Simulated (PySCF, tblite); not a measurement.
**C₅H₁₄GeS: geometry, infrared bands and NMR shifts**

Wanted: the infrared bands and NMR shifts of C₅H₁₄GeS (`CSCCC[CH2][GeH3]`), by calculation.

Computed with tblite 0.8.0 and PySCF 2.14.0, with density-fitted response routines of our own, on a single molecule in the gas phase. Atoms are numbered from 0 throughout.

## Step 1: The starting structure

21 atoms, charge 0, multiplicity 1; geometry from: force field or distance geometry start.

Bonds of the start (Å): C0–S1 1.80, S1–C2 1.80, C2–C3 1.50, C3–C4 1.50, C4–C5 1.52, C5–Ge6 1.95, C0–H7 1.11, C0–H8 1.11, C0–H9 1.12, C2–H10 1.11, C2–H11 1.09, C3–H12 1.13, C3–H13 1.10, C4–H14 1.13, C4–H15 1.11, C5–H16 1.12, C5–H17 1.11, Ge6–H18 1.54, Ge6–H19 1.54, Ge6–H20 1.54.

## Step 2: Geometry optimisation with GFN2-xTB

What the job is given:

```
{"job": {"kind": "relax", "xc": "GFN2-xTB", "basis": "xTB"}, "charge": 0, "multiplicity": 1}
C      3.924100     0.057200     0.132700
S      2.675200     0.679300    -1.005400
C      1.053600    -0.080300    -0.823300
C      0.506200     0.338600     0.512000
C     -0.852100    -0.198500     0.852200
C     -1.834600     0.305600    -0.189500
Ge    -3.644800    -0.327000     0.151700
H      4.857100    -0.141300    -0.437900
H      3.653500    -0.872000     0.680700
H      4.175400     0.829900     0.903400
H      1.052500    -1.182400    -0.909500
H      0.416300     0.345900    -1.605100
H      1.241100    -0.039300     1.278200
H      0.503800     1.442100     0.517300
H     -1.212900     0.213200     1.836900
H     -0.890900    -1.303700     0.970800
H     -1.761800     1.420400    -0.141600
H     -1.537100    -0.033500    -1.207700
H     -3.877300    -1.596900    -0.695600
H     -4.588600     0.795300    -0.305600
H     -3.867800    -0.635800     1.639700
```

Command:

```console
OMP_NUM_THREADS=1 python probes_run.py task.json out
```

One launch serves the whole session: the jobs run in the order shown.

Standard output:

```text
step      E/eV     max force
  0    -625.17805    1.844
  1    -625.35795    0.830
  2    -625.42531    0.543
  3    -625.47217    0.657
  4    -625.52151    0.601
  5    -625.55747    0.416
  6    -625.59097    0.437
  7    -625.61628    0.387
  8    -625.63884    0.377
  9    -625.65548    0.306
 10    -625.66634    0.212
 11    -625.67580    0.254
 12    -625.68506    0.226
 13    -625.69214    0.181
 14    -625.69672    0.146
 15    -625.69969    0.137
 16    -625.70234    0.135
 17    -625.70506    0.131
 18    -625.70746    0.111
 19    -625.70962    0.107
 20    -625.71201    0.135
 21    -625.71476    0.157
 22    -625.71740    0.132
 23    -625.71945    0.100
 24    -625.72109    0.108
 25    -625.72294    0.128
 26    -625.72526    0.127
 27    -625.72768    0.112
 28    -625.72979    0.106
 29    -625.73172    0.103
 30    -625.73378    0.127
 31    -625.73589    0.103
 32    -625.73786    0.097
 33    -625.73950    0.095
 34    -625.74093    0.110
 35    -625.74230    0.091
 36    -625.74370    0.079
 37    -625.74514    0.075
 38    -625.74665    0.111
 39    -625.74820    0.125
 40    -625.74973    0.106
 41    -625.75126    0.082
 42    -625.75301    0.097
 43    -625.75512    0.102
 44    -625.75757    0.125
 45    -625.76006    0.105
 46    -625.76218    0.105
 47    -625.76415    0.107
 48    -625.76632    0.114
 49    -625.76842    0.147
 50    -625.76917    0.125
 51    -625.77152    0.091
 52    -625.77296    0.084
 53    -625.77492    0.073
 54    -625.77614    0.080
 55    -625.77694    0.047
 56    -625.77730    0.046
 57    -625.77761    0.048
 58    -625.77798    0.048
 59    -625.77834    0.040
 60    -625.77861    0.050
 61    -625.77884    0.050
 62    -625.77912    0.053
 63    -625.77954    0.049
 64    -625.77984    0.044
 65    -625.78013    0.047
 66    -625.78043    0.055
 67    -625.78088    0.077
 68    -625.78142    0.069
 69    -625.78193    0.043
 70    -625.78231    0.046
 71    -625.78263    0.047
 72    -625.78299    0.058
 73    -625.78340    0.045
 74    -625.78376    0.043
 75    -625.78406    0.037
 76    -625.78432    0.036
 77    -625.78457    0.031
 78    -625.78477    0.032
 79    -625.78492    0.036
 80    -625.78508    0.034
 81    -625.78533    0.030
 82    -625.78554    0.029
 83    -625.78579    0.036
 84    -625.78602    0.044
 85    -625.78629    0.042
 86    -625.78654    0.037
 87    -625.78673    0.025
 88    -625.78685    0.023
 89    -625.78695    0.021
 90    -625.78706    0.022
 91    -625.78716    0.018
 92    -625.78723    0.016
 93    -625.78728    0.018
 94    -625.78734    0.017
 95    -625.78742    0.018
 96    -625.78754    0.020
 97    -625.78768    0.022
 98    -625.78780    0.022
 99    -625.78787    0.022
100    -625.78795    0.024
101    -625.78805    0.024
102    -625.78824    0.036
103    -625.78851    0.051
104    -625.78882    0.051
105    -625.78907    0.036
106    -625.78924    0.033
107    -625.78937    0.028
108    -625.78950    0.024
109    -625.78961    0.021
110    -625.78971    0.021
111    -625.78981    0.026
112    -625.78993    0.024
113    -625.79012    0.028
114    -625.79025    0.028
115    -625.79041    0.027
116    -625.79060    0.030
117    -625.79080    0.025
118    -625.79094    0.022
119    -625.79102    0.016
120    -625.79106    0.011
121    -625.79109    0.012
122    -625.79111    0.011
123    -625.79112    0.006
```

Step by step: (not every step is listed)

| step | energy from step 0 (eV) | largest force (eV/Å) |
| --- | --- | --- |
| 0 | 0.0000 | 1.8444 |
| 1 | -0.1799 | 0.8304 |
| 2 | -0.2473 | 0.5427 |
| 3 | -0.2941 | 0.6566 |
| 4 | -0.3435 | 0.6015 |
| 5 | -0.3794 | 0.4164 |
| 6 | -0.4129 | 0.4374 |
| 7 | -0.4382 | 0.3872 |
| 8 | -0.4608 | 0.3773 |
| 19 | -0.5316 | 0.1074 |
| 30 | -0.5557 | 0.1266 |
| 41 | -0.5732 | 0.0815 |
| 52 | -0.5949 | 0.0844 |
| 63 | -0.6015 | 0.0492 |
| 74 | -0.6057 | 0.0427 |
| 85 | -0.6082 | 0.0418 |
| 96 | -0.6095 | 0.0202 |
| 107 | -0.6113 | 0.0284 |
| 118 | -0.6129 | 0.0224 |
| 119 | -0.6130 | 0.0157 |
| 120 | -0.6130 | 0.0115 |
| 121 | -0.6130 | 0.0119 |
| 122 | -0.6131 | 0.0112 |
| 123 | -0.6131 | 0.0061 |

Close pairs (by a distance rule), those that changed most:

| bond | before (Å) | after (Å) | change (Å) |
| --- | --- | --- | --- |
| Ge6–H18 | 1.544 | 1.495 | -0.049 |
| Ge6–H19 | 1.536 | 1.494 | -0.042 |
| Ge6–H20 | 1.536 | 1.495 | -0.041 |
| C3–H12 | 1.127 | 1.093 | -0.034 |
| C0–H9 | 1.120 | 1.086 | -0.034 |
| C4–H14 | 1.127 | 1.094 | -0.033 |
| C3–C4 | 1.500 | 1.530 | +0.031 |
| C0–H7 | 1.112 | 1.085 | -0.027 |

The end geometry stands in the next job.

## Step 3: Vibrational analysis with GFN2-xTB

What the job is given:

```
{"job": {"kind": "ir", "xc": "GFN2-xTB", "basis": "xTB"}, "charge": 0, "multiplicity": 1}
C      3.851028    -0.073324     0.094162
S      2.792622     0.732897    -1.140523
C      1.192149    -0.059741    -0.774588
C      0.579183     0.415166     0.533794
C     -0.817580    -0.165543     0.766527
C     -1.882077     0.451675    -0.133448
Ge    -3.670905    -0.309879     0.199185
H      4.870994     0.212577    -0.140083
H      3.739932    -1.151249     0.015622
H      3.592674     0.270780     1.091427
H      1.347632    -1.139729    -0.774117
H      0.563557     0.206379    -1.623081
H      1.226759     0.116084     1.361712
H      0.526776     1.506320     0.526656
H     -1.095956     0.005993     1.810015
H     -0.787164    -1.248192     0.612073
H     -1.915775     1.531420     0.027082
H     -1.628075     0.297328    -1.183245
H     -3.684879    -1.785038    -0.045758
H     -4.708012     0.303749    -0.684682
H     -4.101802    -0.100729     1.615504
```

Standard output:

```text
mode    cm-1     km/mol
  1      25.7      1.63
  2      41.6      1.15
  3      64.7      2.34
  4      95.5      0.37
  5     124.3      0.11
  6     141.2      0.14
  7     163.2      1.21
  8     212.8      2.04
  9     234.8      0.65
 10     290.9      2.51
 11     413.7      7.27
 12     457.0     39.85
 13     489.9     67.69
 14     662.8     37.05
 15     714.8     28.23
 16     728.6     49.40
 17     755.8     23.25
 18     766.2     12.66
 19     782.1    454.32
 20     856.0    109.76
 21     867.7    118.57
 22     892.3      0.32
 23     914.0      5.72
 24     941.6      0.72
 25     971.9      7.58
 26    1015.3     14.28
 27    1056.9      8.55
 28    1103.3      2.45
 29    1112.3      4.98
 30    1172.0     12.65
 31    1216.7      4.40
 32    1233.9     11.02
 33    1265.4      2.57
 34    1283.3      0.73
 35    1317.2      1.75
 36    1342.4      2.69
 37    1349.5      3.78
 38    1442.2      0.80
 39    1448.8      6.52
 40    1458.4      5.98
 41    1462.7      0.28
 42    1483.4      1.03
 43    1488.0      0.25
 44    1988.6    164.69
 45    2074.4    463.42
 46    2079.1    475.17
 47    2940.5     11.24
 48    2951.9     63.11
 49    2957.5     25.91
 50    2962.9     11.93
 51    2968.4     16.35
 52    2971.1     62.44
 53    2984.5     47.14
 54    3008.6     18.02
 55    3022.0     10.90
 56    3026.3     13.73
 57    3062.9      4.99
```

Which atoms move in the most intense modes:

| cm⁻¹ | km/mol | atoms |
| --- | --- | --- |
| 490 | 67.7 | H19 44 %, H18 17 %, H20 16 % |
| 782 | 454.3 | H19 33 %, H18 31 %, H20 31 % |
| 856 | 109.8 | H19 48 %, H18 21 %, H20 18 % |
| 868 | 118.6 | H20 44 %, H18 42 %, H19 12 % |
| 1989 | 164.7 | H18 34 %, H20 33 %, H19 32 % |
| 2074 | 463.4 | H18 54 %, H20 43 % |
| 2079 | 475.2 | H19 66 %, H20 23 %, H18 10 % |
| 2952 | 63.1 | H16 61 %, H17 14 %, H15 14 % |

## Step 4: Shielding tensors: PBE0/pcSseg-1

Settings changed since step 3:

```diff
@@ -1,2 +1,2 @@
-{"job": {"kind": "ir", "xc": "GFN2-xTB", "basis": "xTB"}, "charge": 0, "multiplicity": 1}
+{"job": {"kind": "nmr", "xc": "PBE0", "basis": "pcSseg-1"}, "charge": 0, "multiplicity": 1}
 C      3.851028    -0.073324     0.094162
```

Method: GIAO PBE0/pcSseg-1 NMR shielding, non-relativistic, gas phase.

Standard output:

```text
coarse grid: 74240 points
cycle   1  E = -2673.1572197327  dE = -2.564e-01  |g| = 8.948e-01  |ddm| = 4.033e+00
cycle   2  E = -2673.1358942062  dE =  2.133e-02  |g| = 9.005e-01  |ddm| = 9.923e-01
cycle   3  E = -2673.2269320657  dE = -9.104e-02  |g| = 1.007e-01  |ddm| = 6.080e-01
cycle   4  E = -2673.2287989274  dE = -1.867e-03  |g| = 3.627e-02  |ddm| = 1.380e-01
cycle   5  E = -2673.2291239554  dE = -3.250e-04  |g| = 5.887e-03  |ddm| = 4.366e-02
cycle   6  E = -2673.2291310606  dE = -7.105e-06  |g| = 1.633e-03  |ddm| = 7.126e-03
final grid: 156032 points
cycle   7  E = -2673.2293125866  dE =  1.226e-07  |g| = 1.915e-03  |ddm| = 4.698e-03
cycle   8  E = -2673.2293118376  dE =  7.489e-07  |g| = 2.565e-03  |ddm| = 4.364e-03
cycle   9  E = -2673.2293135058  dE = -1.668e-06  |g| = 1.768e-04  |ddm| = 2.514e-03
cycle  10  E = -2673.2293135132  dE = -7.442e-09  |g| = 2.352e-05  |ddm| = 2.347e-04
cycle  11  E = -2673.2293135133  dE = -8.004e-11  |g| = 5.374e-06  |ddm| = 1.962e-05
converged SCF energy = -2673.2293135133

GIAO shielding tensors (ppm)
atom      isotropic    diamagn.    paramagn.     s11        s22        s33       span
  0 C      166.927     250.697     -83.770    146.949    166.330    187.501     40.552
  1 S      539.818    1055.915    -516.097    436.515    457.662    725.276    288.761
  2 C      148.067     249.024    -100.957    128.785    146.084    169.331     40.546
  3 C      149.929     249.880     -99.951    124.946    154.272    170.570     45.624
  4 C      157.049     249.771     -92.722    145.973    152.143    173.031     27.058
  5 C      175.804     249.700     -73.896    159.135    176.925    191.351     32.215
  6 Ge    1563.245    2752.950   -1189.705   1487.356   1505.929   1696.450    209.094
  7 H       29.723      27.531       2.193     24.636     26.451     38.084     13.449
  8 H       29.977      30.015      -0.038     25.350     27.552     37.029     11.679
  9 H       29.178      30.752      -1.574     23.349     28.480     35.705     12.356
 10 H       29.707      32.739      -3.032     23.695     31.089     34.338     10.643
 11 H       29.099      32.053      -2.954     21.958     30.048     35.290     13.333
 12 H       29.583      33.884      -4.300     23.184     31.005     34.561     11.377
 13 H       30.509      33.107      -2.598     25.520     31.821     34.187      8.667
 14 H       29.977      33.009      -3.032     23.147     31.573     35.209     12.062
 15 H       30.596      33.948      -3.352     24.741     32.460     34.588      9.847
 16 H       31.033      31.206      -0.174     25.060     30.985     37.054     11.994
 17 H       30.538      32.172      -1.634     23.778     31.801     36.035     12.257
 18 H       28.368      28.229       0.139     21.608     23.795     39.700     18.091
 19 H       28.144      27.570       0.575     21.272     22.609     40.552     19.280
 20 H       28.344      28.098       0.246     21.670     23.484     39.878     18.207
```

It took 84 s on 1 thread of Arm Neoverse N1, shared host; peak memory 1.1 GiB.

The references, computed at this level on geometries of the same kind, shield at (ppm): 1H TMS 31.72, 13C TMS 186.9, 33S CS2 504, 73Ge GeMe4 1331. Their shielding less the atom's gives the shift. The references are single molecules in the gas phase. Atoms listed in one row are averaged.

| atoms | environment | σ (ppm) | δ (ppm) |
| --- | --- | --- | --- |
| C2 | sp3 CH2 bonded to S | 148.1 | 38.9 |
| C3 | sp3 CH2 | 149.9 | 37.0 |
| C4 | sp3 CH2 | 157.0 | 29.9 |
| C0 | methyl carbon bonded to S | 166.9 | 20.0 |
| C5 | sp3 CH2 bonded to Ge | 175.8 | 11.1 |
| H18, H19, H20 | hydrogen on a germanium bonded to C | 28.29 | 3.43 |
| H10, H11 | hydrogen on an sp3 CH2 bonded to S | 29.40 | 2.31 |
| H7, H8, H9 | hydrogen on a methyl carbon bonded to S | 29.63 | 2.09 |
| H12, H13 | hydrogen on an sp3 CH2 | 30.05 | 1.67 |
| H14, H15 | hydrogen on an sp3 CH2 | 30.29 | 1.43 |
| H16, H17 | hydrogen on an sp3 CH2 bonded to Ge | 30.79 | 0.93 |
| S1 | sulfide sulfur | 540 | -36 |
| Ge6 | germanium bonded to C, 3 H | 1563 | -232 |

The run also stored atomic charges by several schemes (e):

| atoms | Mulliken | IAO | Hirshfeld | ESP fit |
| --- | --- | --- | --- | --- |
| C0 | -0.38 | -0.51 | -0.12 | -0.46 |
| S1 | -0.06 | 0.07 | -0.02 | -0.20 |
| C2 | -0.35 | -0.33 | -0.07 | -0.37 |
| C3 | -0.19 | -0.25 | -0.07 | 0.28 |
| C4 | -0.24 | -0.25 | -0.07 | -0.20 |
| C5 | -0.51 | -0.49 | -0.14 | -0.11 |
| Ge6 | 0.25 | 0.48 | 0.30 | 0.21 |

Mayer bond orders: C0–S1 1.00, S1–C2 1.02, C2–C3 0.99, C3–C4 1.04, C4–C5 1.01, C5–Ge6 0.95.

The fields below are evaluated on a grid from the run's orbitals.

Frontier orbitals at PBE0/pcSseg-1, with the share of their density that lies nearest to each atom:

| orbital | energy (eV) | lies on |
| --- | --- | --- |
| HOMO | -6.27 | S1 78 % |
| LUMO | 0.93 | 4 H atoms about 8 % each; S1 9 %; 4 H atoms about 7 % each |

ELF in a plane through or near 12 of the atoms.

Ten even steps from '0' (0.00) to '9' (1.00):
```
0000000000000000000000000000
0000000000000000000000000000
0000000121000000000000000000
0000002675002200000000000000
0000005897109910430001300000
0000006998259931992017992000
0000003856679925993139997000
0001421712827604995349998100
0007995865835302757413997100
0019995573479545739273772000
0019992341055683978263310000
0004976970176785534324720000
0000128991599565820389960000
0000019980699139960399980000
0000007950498029980199980000
0000000000041009930079810000
0000000000000002200001000000
0000000000000000000000000000
0000000000000000000000000000
0000000000000000000000000000
```
The map spans 15.0 Å across and 8.6 Å up, centred on the molecule. Atoms in the plane (x, y in Å): C0 (-3.8, -0.1), C2 (-1.2, 0.8), C4 (0.8, -0.6), Ge6 (3.7, 0.0), H7 (-4.9, 0.1), H9 (-3.6, -1.1), H11 (-0.6, 1.7), H12 (-1.2, -1.3), H14 (1.2, -1.7), H17 (1.6, 1.4), H19 (4.7, 1.0), H20 (4.2, -1.4).

log10 of the density (e/Å³) in the same plane.

Ten even steps from '0' (-4.0) to '9' (1.4):
```
0000000000000000000000000000
0000000111100000000000000000
0000012333222110000000000000
0000023444333322221112110000
0000124555445443333223321000
0000235676667654554444543200
0001345777777655765556653200
0013455777787655776666764210
0024566777787656777677754210
0024677776677766777798653210
0024678865567777777798643200
0023567765577779766677643200
0013456765577777755567643200
0002345654566567754567642100
0001234543455456654456542100
0000012322233334543334321000
0000001111122223322222210000
0000000000000011110111100000
0000000000000000000000000000
0000000000000000000000000000
```
The map spans 15.0 Å across and 8.6 Å up, centred on the molecule. Atoms in the plane (x, y in Å): C0 (-3.8, -0.1), C2 (-1.2, 0.8), C4 (0.8, -0.6), Ge6 (3.7, 0.0), H7 (-4.9, 0.1), H9 (-3.6, -1.1), H11 (-0.6, 1.7), H12 (-1.2, -1.3), H14 (1.2, -1.7), H17 (1.6, 1.4), H19 (4.7, 1.0), H20 (4.2, -1.4).

On the surface of density 0.002 e/bohr³ the electrostatic potential runs from -1.13 V near S1 to 0.86 V near H11.

## Step 5: Outcome

| quantity | value |
| --- | --- |
| strongest single infrared mode (GFN2-xTB) | 2079 cm⁻¹, 475 km/mol |
| zero-point energy (GFN2-xTB) | 107.0 kcal/mol |
| 13C shifts against TMS (PBE0/pcSseg-1) | 38.9, 37.0, 29.9, 20.0, 11.1 ppm |
| 1H shifts against TMS (PBE0/pcSseg-1, means over atoms taken as alike) | 3.43, 2.31, 2.09, 1.67, 1.43, 0.93 ppm |
| 33S shifts against CS2 (PBE0/pcSseg-1) | -36 ppm |
| 73Ge shifts against GeMe4 (PBE0/pcSseg-1) | -232 ppm |
| surface potential, least and greatest | -1.13 V and 0.86 V |

Relaxing lowered the energy by 0.613 eV in 123 steps; the close pair that moved most is Ge6–H18, from 1.544 to 1.495 Å. No mode is imaginary among the 57: a minimum at this level. The strongest single mode, at 2079 cm⁻¹, moves mainly H19. Unscaled tight-binding wavenumbers are off by several per cent, some by more. Its intensities can rank the bands wrongly. At PBE0/pcSseg-1: The widest tensor belongs to S1: span 289 ppm, with a paramagnetic part of -516 ppm. Spin-orbit coupling is left out, which matters for shieldings and couplings at and beside the heavy atoms.
